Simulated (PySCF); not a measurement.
# BGe₂H₇O: core binding energies at several levels of theory

How much do the core binding energies of BGe₂H₇O (`[BH2][GeH2][O][GeH3]`) depend on the level of theory, and what does each level cost?

Computed with PySCF 2.14.0, with density-fitted response routines of our own, on a single molecule in the gas phase. Atoms count from 0, in the outputs and in this text.

### Step 1. Starting geometry

11 atoms, charge 0, multiplicity 1; geometry from: GFN2-xTB. The atoms were then displaced at random by about 0.01 Å, so the start is not that level's minimum.

Bonds of the start (Å): B0–Ge1 2.00, Ge1–O2 1.80, O2–Ge3 1.69, B0–H4 1.20, B0–H5 1.14, Ge1–H6 1.52, Ge1–H7 1.51, Ge3–H8 1.48, Ge3–H9 1.53, Ge3–H10 1.51.

### Step 2. Optimising the geometry at PBE0-D3(BJ)/def2-SVP

The job: settings as JSON, then the geometry in Å.

```
{"job": {"xc": "PBE0", "basis": "def2-SVP", "d3": "d3bj", "grid": 1, "shake": 0.01, "kind": "geom"}, "charge": 0, "multiplicity": 1}
B      2.013530     0.503430    -0.479750
Ge     0.938380    -0.932160     0.407880
O     -0.828720    -0.765860     0.131060
Ge    -1.951680     0.432990    -0.279130
H      1.455710     1.446040    -0.966460
H      3.151230     0.471790    -0.535400
H      1.046590    -1.023020     1.922020
H      1.143410    -2.351880    -0.052130
H     -1.685810     0.982300    -1.627020
H     -3.273930    -0.332430    -0.240220
H     -1.970620     1.542970     0.743410
```

Launch:

```sh
> OMP_NUM_THREADS=1 python probes_run.py task.json out
```

One launch serves the whole session: the jobs run in the order shown.

The log of the run:

```text
step   0  E = -4257.01208296  max force = 0.036691
step   1  E = -4257.02082875  max force = 0.030831
step   2  E = -4257.02359912  max force = 0.009367
step   3  E = -4257.02394732  max force = 0.001735
step   4  E = -4257.02398554  max force = 0.001491
step   5  E = -4257.02400932  max force = 0.001082
step   6  E = -4257.02402344  max force = 0.000899
step   7  E = -4257.02403740  max force = 0.000513
step   8  E = -4257.02404462  max force = 0.000684
step   9  E = -4257.02405139  max force = 0.000691
step  10  E = -4257.02405719  max force = 0.000690
step  11  E = -4257.02406166  max force = 0.000369
optimisation converged
```

It took 2.3 min on 1 thread of Arm Neoverse N1, shared host; peak memory 0.52 GiB.

Relaxation path:

```
step  energy from step 0 (eV)  largest force component (eV/Å)
   0                   0.0000                          1.8867
   1                  -0.2380                          1.5854
   2                  -0.3134                          0.4817
   3                  -0.3228                          0.0892
   4                  -0.3239                          0.0767
   5                  -0.3245                          0.0556
   6                  -0.3249                          0.0462
   7                  -0.3253                          0.0264
   8                  -0.3255                          0.0352
   9                  -0.3257                          0.0355
  10                  -0.3258                          0.0355
  11                  -0.3260                          0.0190
```

Close pairs (by a distance rule), those that changed most:

```
   bond  before (Å)  after (Å)  change (Å)
 O2–Ge3       1.693      1.774      +0.081
  B0–H5       1.139      1.208      +0.069
 Ge3–H8       1.480      1.542      +0.063
 B0–Ge1       2.001      2.058      +0.057
 Ge1–H7       1.506      1.543      +0.036
Ge3–H10       1.509      1.545      +0.036
 Ge1–H6       1.521      1.549      +0.028
 Ge1–O2       1.796      1.787      -0.010
```

The final coordinates are the input of the step that follows.

```
                         at the end point                value
  point group (found at 0.08 Å tolerance)                   C1
rotational constants (GHz, main isotopes)  6.805, 1.117, 0.987
                        dipole moment (D)                 1.44
```

### Step 3. X-ray photoelectron lines: SCAN, X2C

The job: settings as JSON, then the geometry in Å.

```
{"job": {"kind": "xps"}, "charge": 0, "multiplicity": 1}
B      2.231730     0.640041    -0.427647
Ge     1.253122    -0.970462     0.400099
O     -0.509506    -0.960444     0.108152
Ge    -1.575903     0.401195    -0.284849
H      1.642137     1.562246    -0.939032
H      3.438402     0.687334    -0.389582
H      1.469582    -0.980039     1.933976
H      1.753644    -2.316311    -0.163497
H     -1.363791     0.814711    -1.755669
H     -3.008523    -0.104370    -0.058287
H     -1.257566     1.596038     0.641458
```

Method: delta-SCF UKS SCAN, pcX-2 on the ionised atom, pcseg-1 elsewhere, spin-free X2C.

The log of the run:

```text
ground state, core basis on atom 0 (B), 148 functions
  cycle   1  E = -4292.05664396  |g| = 7.54e-01
  cycle   2  E = -4289.36735588  |g| = 2.80e+00
  cycle   3  E = -4292.12079704  |g| = 3.56e-01
  cycle   4  E = -4292.16859223  |g| = 1.14e-01
  cycle   5  E = -4292.17172840  |g| = 2.22e-02
  cycle   6  E = -4292.17189073  |g| = 9.69e-03
  cycle   7  E = -4292.17193101  |g| = 1.70e-03
  cycle   8  E = -4292.17192683  |g| = 3.50e-04
  E(ground) = -4292.43936677 Eh
hole in B 1s of atom 0
  cycle   1  E = -4284.52330546  |g| = 1.14e+00
  cycle   2  E = -4282.18013299  |g| = 2.17e+00
  cycle   3  E = -4284.61736799  |g| = 8.18e-01
  cycle   4  E = -4284.82791138  |g| = 5.62e-01
  cycle   5  E = -4284.89565744  |g| = 2.69e-01
  cycle   6  E = -4284.92518637  |g| = 2.01e-01
  cycle   7  E = -4284.93746722  |g| = 2.08e-01
  cycle   8  E = -4284.95453120  |g| = 1.27e-01
  cycle   9  E = -4284.96537158  |g| = 3.86e-02
  cycle  10  E = -4284.96588205  |g| = 2.79e-02
  cycle  11  E = -4284.96643911  |g| = 6.29e-03
  cycle  12  E = -4284.96639885  |g| = 1.05e-02
  cycle  13  E = -4284.96646198  |g| = 4.24e-03
  cycle  14  E = -4284.96646574  |g| = 2.52e-03
  cycle  15  E = -4284.96647589  |g| = 6.25e-04
  cycle  16  E = -4284.96647301  |g| = 1.68e-04
  E(ion) = -4285.23329737 Eh   <S^2> = 1.3875   hole on atom = 1.000   binding energy = 196.087 eV
ground state, core basis on atom 2 (O), 148 functions
  cycle   1  E = -4292.21393907  |g| = 1.13e-01
  cycle   2  E = -4292.20949909  |g| = 1.68e-01
  cycle   3  E = -4292.21425602  |g| = 5.78e-02
  cycle   4  E = -4292.21485922  |g| = 6.12e-03
  cycle   5  E = -4292.21487450  |g| = 8.41e-04
  cycle   6  E = -4292.21487367  |g| = 1.72e-04
  E(ground) = -4292.47790399 Eh
hole in O 1s of atom 2
  cycle   1  E = -4271.63248090  |g| = 2.24e+00
  cycle   2  E = -4270.98948820  |g| = 2.31e+00
  cycle   3  E = -4272.42158187  |g| = 4.40e-01
  cycle   4  E = -4272.47957713  |g| = 1.38e-01
  cycle   5  E = -4272.49010837  |g| = 3.23e-02
  cycle   6  E = -4272.49086299  |g| = 8.00e-03
  cycle   7  E = -4272.49090006  |g| = 1.95e-03
  cycle   8  E = -4272.49090145  |g| = 8.57e-04
  cycle   9  E = -4272.49090147  |g| = 2.09e-04
  E(ion) = -4272.75531270 Eh   <S^2> = 0.7644   hole on atom = 1.000   binding energy = 536.679 eV
```

Run time: 21 s. Hardware: 1 thread of Arm Neoverse N1, shared host; peak memory 0.44 GiB.

The holes in one table. −ε is the ground-state orbital energy:

```
     hole  stands for              environment          ΔSCF (eV)  −ε (eV)   ⟨S²⟩
B1s on B0          B0  boron bonded to Ge, 2 H  196.09 (doubtful)    181.2  1.387
O1s on O2          O2    oxygen bonded to 2 Ge             536.68    516.1  0.764
```

Doubtful: the ion did not converge, its hole moved, or its ⟨S²⟩ is well above 0.75.

### Step 4. Core holes by ΔSCF: B3LYP, X2C

Settings changed since step 3:

```diff
@@ -1,2 +1,2 @@
-{"job": {"kind": "xps"}, "charge": 0, "multiplicity": 1}
+{"job": {"kind": "xps", "xc": "B3LYP"}, "charge": 0, "multiplicity": 1}
 B      2.231730     0.640041    -0.427647
```

With the program's defaults for keys left out, this is: delta-SCF UKS B3LYP, pcX-2 on the ionised atom, pcseg-1 elsewhere, spin-free X2C.

The log of the run:

```text
ground state, core basis on atom 0 (B), 148 functions
  cycle   1  E = -4292.27047025  |g| = 8.00e-01
  cycle   2  E = -4290.80675989  |g| = 2.53e+00
  cycle   3  E = -4292.38524267  |g| = 1.79e-01
  cycle   4  E = -4292.39576519  |g| = 9.03e-02
  cycle   5  E = -4292.39849140  |g| = 1.29e-02
  cycle   6  E = -4292.39854105  |g| = 3.81e-03
  cycle   7  E = -4292.39854447  |g| = 7.01e-04
  cycle   8  E = -4292.39854676  |g| = 8.54e-05
  E(ground) = -4292.40571400 Eh
hole in B 1s of atom 0
  cycle   1  E = -4284.73611214  |g| = 1.14e+00
  cycle   2  E = -4282.64240478  |g| = 2.07e+00
  cycle   3  E = -4284.88975853  |g| = 7.46e-01
  cycle   4  E = -4285.10901406  |g| = 3.29e-01
  cycle   5  E = -4285.06433809  |g| = 3.74e-01
  cycle   6  E = -4285.16658939  |g| = 4.05e-02
  cycle   7  E = -4285.16461594  |g| = 8.68e-02
  cycle   8  E = -4285.16631274  |g| = 7.20e-02
  cycle   9  E = -4285.16764075  |g| = 5.75e-02
  cycle  10  E = -4285.16987570  |g| = 1.11e-02
  cycle  11  E = -4285.16995646  |g| = 2.14e-03
  cycle  12  E = -4285.16995613  |g| = 1.86e-03
  cycle  13  E = -4285.16996108  |g| = 2.86e-04
  E(ion) = -4285.17711034 Eh   <S^2> = 1.2146   hole on atom = 1.000   binding energy = 196.700 eV
ground state, core basis on atom 2 (O), 148 functions
  cycle   1  E = -4292.43793274  |g| = 7.50e-02
  cycle   2  E = -4292.43690802  |g| = 8.64e-02
  cycle   3  E = -4292.43798811  |g| = 3.92e-02
  cycle   4  E = -4292.43825829  |g| = 2.81e-03
  cycle   5  E = -4292.43826028  |g| = 3.02e-04
  E(ground) = -4292.44552214 Eh
hole in O 1s of atom 2
  cycle   1  E = -4271.87284225  |g| = 2.25e+00
  cycle   2  E = -4271.37993038  |g| = 2.27e+00
  cycle   3  E = -4272.68991065  |g| = 3.30e-01
  cycle   4  E = -4272.72229812  |g| = 7.72e-02
  cycle   5  E = -4272.72509176  |g| = 1.43e-02
  cycle   6  E = -4272.72524716  |g| = 3.20e-03
  cycle   7  E = -4272.72525418  |g| = 6.38e-04
  cycle   8  E = -4272.72525391  |g| = 2.53e-04
  E(ion) = -4272.73251275 Eh   <S^2> = 0.7580   hole on atom = 1.000   binding energy = 536.418 eV
```

It took 33 s on 1 thread of Arm Neoverse N1, shared host; peak memory 0.59 GiB.

Binding energies by hole, beside the orbital energy of the ground state; the difference holds orbital relaxation and, for a density functional, its self-interaction error:

```
     hole  stands for              environment          ΔSCF (eV)  −ε (eV)   ⟨S²⟩
B1s on B0          B0  boron bonded to Ge, 2 H  196.70 (doubtful)    184.8  1.215
O1s on O2          O2    oxygen bonded to 2 Ge             536.42    520.2  0.758
```

Doubtful: the ion did not converge, its hole moved, or its ⟨S²⟩ is well above 0.75.

### Step 5. X-ray photoelectron lines: PBE0, X2C

Settings changed since step 4:

```diff
@@ -1,2 +1,2 @@
-{"job": {"kind": "xps", "xc": "B3LYP"}, "charge": 0, "multiplicity": 1}
+{"job": {"kind": "xps", "xc": "PBE0"}, "charge": 0, "multiplicity": 1}
 B      2.231730     0.640041    -0.427647
```

Method: delta-SCF UKS PBE0, pcX-2 on the ionised atom, pcseg-1 elsewhere, spin-free X2C.

The log of the run:

```text
ground state, core basis on atom 0 (B), 148 functions
  cycle   1  E = -4291.52170657  |g| = 7.32e-01
  cycle   2  E = -4291.07828620  |g| = 1.61e+00
  cycle   3  E = -4291.62897531  |g| = 6.69e-02
  cycle   4  E = -4291.63007271  |g| = 3.12e-02
  cycle   5  E = -4291.63037622  |g| = 2.63e-03
  cycle   6  E = -4291.63037805  |g| = 8.47e-04
  cycle   7  E = -4291.63037961  |g| = 1.61e-04
  E(ground) = -4291.63611549 Eh
hole in B 1s of atom 0
  cycle   1  E = -4283.99105105  |g| = 1.15e+00
  cycle   2  E = -4282.09802397  |g| = 1.95e+00
  cycle   3  E = -4284.15655814  |g| = 7.14e-01
  cycle   4  E = -4284.36818698  |g| = 2.96e-01
  cycle   5  E = -4284.38611346  |g| = 2.20e-01
  cycle   6  E = -4284.41997811  |g| = 5.47e-02
  cycle   7  E = -4284.42084497  |g| = 6.76e-02
  cycle   8  E = -4284.42233206  |g| = 5.46e-02
  cycle   9  E = -4284.42417285  |g| = 2.77e-02
  cycle  10  E = -4284.42473538  |g| = 4.07e-03
  cycle  11  E = -4284.42474946  |g| = 1.11e-03
  cycle  12  E = -4284.42474927  |g| = 7.28e-04
  cycle  13  E = -4284.42474995  |g| = 2.69e-04
  E(ion) = -4284.43047232 Eh   <S^2> = 1.2985   hole on atom = 1.000   binding energy = 196.076 eV
ground state, core basis on atom 2 (O), 148 functions
  cycle   1  E = -4291.67049443  |g| = 9.57e-02
  cycle   2  E = -4291.66974418  |g| = 7.61e-02
  cycle   3  E = -4291.67022839  |g| = 5.75e-02
  cycle   4  E = -4291.67081480  |g| = 2.64e-03
  cycle   5  E = -4291.67081766  |g| = 2.49e-04
  E(ground) = -4291.67664193 Eh
hole in O 1s of atom 2
  cycle   1  E = -4271.11908701  |g| = 2.25e+00
  cycle   2  E = -4270.76151498  |g| = 2.16e+00
  cycle   3  E = -4271.94519004  |g| = 3.06e-01
  cycle   4  E = -4271.97338842  |g| = 6.60e-02
  cycle   5  E = -4271.97533173  |g| = 1.11e-02
  cycle   6  E = -4271.97542077  |g| = 2.68e-03
  cycle   7  E = -4271.97542657  |g| = 6.58e-04
  cycle   8  E = -4271.97542706  |g| = 2.19e-04
  E(ion) = -4271.98120950 Eh   <S^2> = 0.7595   hole on atom = 1.000   binding energy = 535.940 eV
```

Run time: 31 s. Hardware: 1 thread of Arm Neoverse N1, shared host; peak memory 0.63 GiB.

The holes in one table. −ε is the ground-state orbital energy:

```
     hole  stands for              environment          ΔSCF (eV)  −ε (eV)   ⟨S²⟩
B1s on B0          B0  boron bonded to Ge, 2 H  196.08 (doubtful)    185.8  1.299
O1s on O2          O2    oxygen bonded to 2 Ge             535.94    522.4  0.760
```

Doubtful: the ion did not converge, its hole moved, or its ⟨S²⟩ is well above 0.75.

### Step 6. Core-electron binding energies: PBE, X2C

Settings changed since step 5:

```diff
@@ -1,2 +1,2 @@
-{"job": {"kind": "xps", "xc": "PBE0"}, "charge": 0, "multiplicity": 1}
+{"job": {"kind": "xps", "xc": "PBE"}, "charge": 0, "multiplicity": 1}
 B      2.231730     0.640041    -0.427647
```

With the program's defaults for keys left out, this is: delta-SCF UKS PBE, pcX-2 on the ionised atom, pcseg-1 elsewhere, spin-free X2C.

The log of the run:

```text
ground state, core basis on atom 0 (B), 148 functions
  cycle   1  E = -4291.38272993  |g| = 8.48e-01
  cycle   2  E = -4288.01613139  |g| = 3.08e+00
  cycle   3  E = -4291.45413896  |g| = 4.26e-01
  cycle   4  E = -4291.52077717  |g| = 1.64e-01
  cycle   5  E = -4291.52814138  |g| = 4.29e-02
  cycle   6  E = -4291.52883413  |g| = 1.42e-02
  cycle   7  E = -4291.52891059  |g| = 1.69e-03
  cycle   8  E = -4291.52891150  |g| = 4.64e-04
  E(ground) = -4291.53686908 Eh
hole in B 1s of atom 0
  cycle   1  E = -4283.90054511  |g| = 1.15e+00
  cycle   2  E = -4281.15840714  |g| = 2.36e+00
  cycle   3  E = -4283.97328385  |g| = 8.79e-01
  cycle   4  E = -4283.89869072  |g| = 9.34e-01
  cycle   5  E = -4284.32278942  |g| = 2.01e-01
  cycle   6  E = -4284.25315707  |g| = 3.58e-01
  cycle   7  E = -4284.32947846  |g| = 1.92e-01
  cycle   8  E = -4284.31555079  |g| = 2.11e-01
  cycle   9  E = -4284.32864699  |g| = 1.79e-01
  cycle  10  E = -4284.32696975  |g| = 1.82e-01
  cycle  11  E = -4284.32923265  |g| = 1.75e-01
  cycle  12  E = -4284.32606772  |g| = 1.81e-01
  cycle  13  E = -4284.32402301  |g| = 1.86e-01
  cycle  14  E = -4284.33379544  |g| = 1.56e-01
  cycle  15  E = -4284.32878607  |g| = 1.73e-01
  cycle  16  E = -4284.33411928  |g| = 1.51e-01
  cycle  17  E = -4284.35024494  |g| = 6.51e-02
  cycle  18  E = -4284.35361040  |g| = 7.82e-03
  cycle  19  E = -4284.35358615  |g| = 1.10e-02
  cycle  20  E = -4284.35367234  |g| = 4.75e-03
  cycle  21  E = -4284.35368829  |g| = 8.00e-04
  cycle  22  E = -4284.35369052  |g| = 2.25e-04
  E(ion) = -4284.36163450 Eh   <S^2> = 1.2932   hole on atom = 1.000   binding energy = 195.248 eV
ground state, core basis on atom 2 (O), 148 functions
  cycle   1  E = -4291.56789148  |g| = 1.20e-01
  cycle   2  E = -4291.56482097  |g| = 1.38e-01
  cycle   3  E = -4291.56649757  |g| = 1.01e-01
  cycle   4  E = -4291.56838676  |g| = 5.33e-03
  cycle   5  E = -4291.56839936  |g| = 9.47e-04
  cycle   6  E = -4291.56839721  |g| = 2.33e-04
  E(ground) = -4291.57643621 Eh
hole in O 1s of atom 2
  cycle   1  E = -4271.02330010  |g| = 2.27e+00
  cycle   2  E = -4270.01996512  |g| = 2.57e+00
  cycle   3  E = -4271.78926787  |g| = 4.79e-01
  cycle   4  E = -4271.85631970  |g| = 2.02e-01
  cycle   5  E = -4271.87935198  |g| = 4.21e-02
  cycle   6  E = -4271.88063937  |g| = 9.42e-03
  cycle   7  E = -4271.88069216  |g| = 2.27e-03
  cycle   8  E = -4271.88069155  |g| = 4.20e-04
  E(ion) = -4271.88869241 Eh   <S^2> = 0.7576   hole on atom = 1.000   binding energy = 535.731 eV
```

Wall time 15 s (1 thread of Arm Neoverse N1, shared host); peak memory 0.44 GiB.

The holes in one table. −ε is the ground-state orbital energy:

```
     hole  stands for              environment          ΔSCF (eV)  −ε (eV)   ⟨S²⟩
B1s on B0          B0  boron bonded to Ge, 2 H  195.25 (doubtful)    178.2  1.293
O1s on O2          O2    oxygen bonded to 2 Ge             535.73    510.0  0.758
```

Doubtful: the ion did not converge, its hole moved, or its ⟨S²⟩ is well above 0.75.

### Step 7. Core-electron binding energies: HF, X2C

Settings changed since step 6:

```diff
@@ -1,2 +1,2 @@
-{"job": {"kind": "xps", "xc": "PBE"}, "charge": 0, "multiplicity": 1}
+{"job": {"kind": "xps", "xc": "HF"}, "charge": 0, "multiplicity": 1}
 B      2.231730     0.640041    -0.427647
```

Method: delta-SCF UKS HF, pcX-2 on the ionised atom, pcseg-1 elsewhere, spin-free X2C.

The log of the run:

```text
ground state, core basis on atom 0 (B), 148 functions
  cycle   1  E = -4288.18296438  |g| = 6.05e-01
  cycle   2  E = -4288.24321683  |g| = 4.57e-01
  cycle   3  E = -4288.28496183  |g| = 6.29e-02
  cycle   4  E = -4288.28649939  |g| = 1.02e-02
  cycle   5  E = -4288.28655335  |g| = 1.79e-03
  cycle   6  E = -4288.28655603  |g| = 4.72e-04
  E(ground) = -4288.28655603 Eh
hole in B 1s of atom 0
  cycle   1  E = -4280.64691226  |g| = 1.13e+00
  cycle   2  E = -4280.74263620  |g| = 7.04e-01
  cycle   3  E = -4281.01610650  |g| = 2.38e-01
  cycle   4  E = -4281.04745479  |g| = 7.79e-02
  cycle   5  E = -4281.05268941  |g| = 3.24e-02
  cycle   6  E = -4281.05526780  |g| = 1.17e-02
  cycle   7  E = -4281.05576902  |g| = 4.31e-03
  cycle   8  E = -4281.05582770  |g| = 2.22e-03
  cycle   9  E = -4281.05584303  |g| = 1.15e-03
  cycle  10  E = -4281.05584813  |g| = 4.63e-04
  E(ion) = -4281.05584813 Eh   <S^2> = 0.7790   hole on atom = 1.000   binding energy = 196.758 eV
ground state, core basis on atom 2 (O), 148 functions
  cycle   1  E = -4288.33053643  |g| = 4.23e-02
  cycle   2  E = -4288.33073309  |g| = 1.38e-02
  cycle   3  E = -4288.33075848  |g| = 7.93e-03
  cycle   4  E = -4288.33076881  |g| = 4.91e-04
  E(ground) = -4288.33076881 Eh
hole in O 1s of atom 2
  cycle   1  E = -4267.78881075  |g| = 2.21e+00
  cycle   2  E = -4268.29554361  |g| = 1.25e+00
  cycle   3  E = -4268.63640845  |g| = 1.03e-01
  cycle   4  E = -4268.63953056  |g| = 2.04e-02
  cycle   5  E = -4268.63994591  |g| = 9.61e-03
  cycle   6  E = -4268.64006527  |g| = 2.61e-03
  cycle   7  E = -4268.64007425  |g| = 6.78e-04
  cycle   8  E = -4268.64007497  |g| = 2.67e-04
  E(ion) = -4268.64007497 Eh   <S^2> = 0.7714   hole on atom = 1.000   binding energy = 535.811 eV
```

It took 19 s on 1 thread of Arm Neoverse N1, shared host; peak memory 0.51 GiB.

Binding energies by hole, beside the orbital energy of the ground state; the difference holds orbital relaxation and, for a density functional, its self-interaction error:

```
     hole  stands for              environment  ΔSCF (eV)  −ε (eV)   ⟨S²⟩
B1s on B0          B0  boron bonded to Ge, 2 H     196.76    207.9  0.779
O1s on O2          O2    oxygen bonded to 2 Ge     535.81    559.0  0.771
```

### Step 8. X-ray photoelectron lines: SCAN, X2C

Settings changed since step 7:

```diff
@@ -1,2 +1,2 @@
-{"job": {"kind": "xps", "xc": "HF"}, "charge": 0, "multiplicity": 1}
+{"job": {"kind": "xps", "basis": "pcX-1"}, "charge": 0, "multiplicity": 1}
 B      2.231730     0.640041    -0.427647
```

Method: delta-SCF UKS SCAN, pcX-1 on the ionised atom, pcseg-1 elsewhere, spin-free X2C.

The log of the run:

```text
ground state, core basis on atom 0 (B), 127 functions
  cycle   1  E = -4292.04398964  |g| = 7.52e-01
  cycle   2  E = -4289.33739225  |g| = 2.80e+00
  cycle   3  E = -4292.10825340  |g| = 3.53e-01
  cycle   4  E = -4292.15539963  |g| = 1.13e-01
  cycle   5  E = -4292.15855216  |g| = 2.22e-02
  cycle   6  E = -4292.15872448  |g| = 8.81e-03
  cycle   7  E = -4292.15874902  |g| = 1.50e-03
  cycle   8  E = -4292.15874881  |g| = 3.24e-04
  E(ground) = -4292.42600796 Eh
hole in B 1s of atom 0
  cycle   1  E = -4284.51435277  |g| = 1.14e+00
  cycle   2  E = -4282.20515643  |g| = 2.14e+00
  cycle   3  E = -4284.59667818  |g| = 8.27e-01
  cycle   4  E = -4284.87769626  |g| = 3.93e-01
  cycle   5  E = -4284.80123765  |g| = 4.07e-01
  cycle   6  E = -4284.94207918  |g| = 1.30e-01
  cycle   7  E = -4284.92796773  |g| = 1.67e-01
  cycle   8  E = -4284.95316972  |g| = 2.09e-02
  cycle   9  E = -4284.94689491  |g| = 9.63e-02
  cycle  10  E = -4284.95372744  |g| = 3.78e-03
  cycle  11  E = -4284.95371869  |g| = 6.10e-03
  cycle  12  E = -4284.95373945  |g| = 2.19e-03
  cycle  13  E = -4284.95374303  |g| = 8.10e-04
  cycle  14  E = -4284.95374413  |g| = 1.09e-04
  E(ion) = -4285.22062722 Eh   <S^2> = 1.3756   hole on atom = 1.000   binding energy = 196.068 eV
ground state, core basis on atom 2 (O), 127 functions
  cycle   1  E = -4292.16717731  |g| = 2.67e-02
  cycle   2  E = -4292.16692942  |g| = 4.10e-02
  cycle   3  E = -4292.16721464  |g| = 1.18e-02
  cycle   4  E = -4292.16723502  |g| = 8.60e-04
  cycle   5  E = -4292.16723613  |g| = 1.52e-04
  E(ground) = -4292.42987912 Eh
hole in O 1s of atom 2
  cycle   1  E = -4271.58800978  |g| = 2.23e+00
  cycle   2  E = -4270.94056983  |g| = 2.28e+00
  cycle   3  E = -4272.35986154  |g| = 4.55e-01
  cycle   4  E = -4272.42514992  |g| = 1.37e-01
  cycle   5  E = -4272.43545289  |g| = 3.00e-02
  cycle   6  E = -4272.43611359  |g| = 8.10e-03
  cycle   7  E = -4272.43615308  |g| = 1.89e-03
  cycle   8  E = -4272.43615846  |g| = 7.37e-04
  cycle   9  E = -4272.43615854  |g| = 1.94e-04
  E(ion) = -4272.70099021 Eh   <S^2> = 0.7634   hole on atom = 1.000   binding energy = 536.850 eV
```

Run time: 16 s. Hardware: 1 thread of Arm Neoverse N1, shared host; peak memory 0.42 GiB.

Binding energies by hole, beside the orbital energy of the ground state; the difference holds orbital relaxation and, for a density functional, its self-interaction error:

```
     hole  stands for              environment          ΔSCF (eV)  −ε (eV)   ⟨S²⟩
B1s on B0          B0  boron bonded to Ge, 2 H  196.07 (doubtful)    181.1  1.376
O1s on O2          O2    oxygen bonded to 2 Ge             536.85    515.9  0.763
```

Doubtful: the ion did not converge, its hole moved, or its ⟨S²⟩ is well above 0.75.

(Part 1 of 2 ends here.)
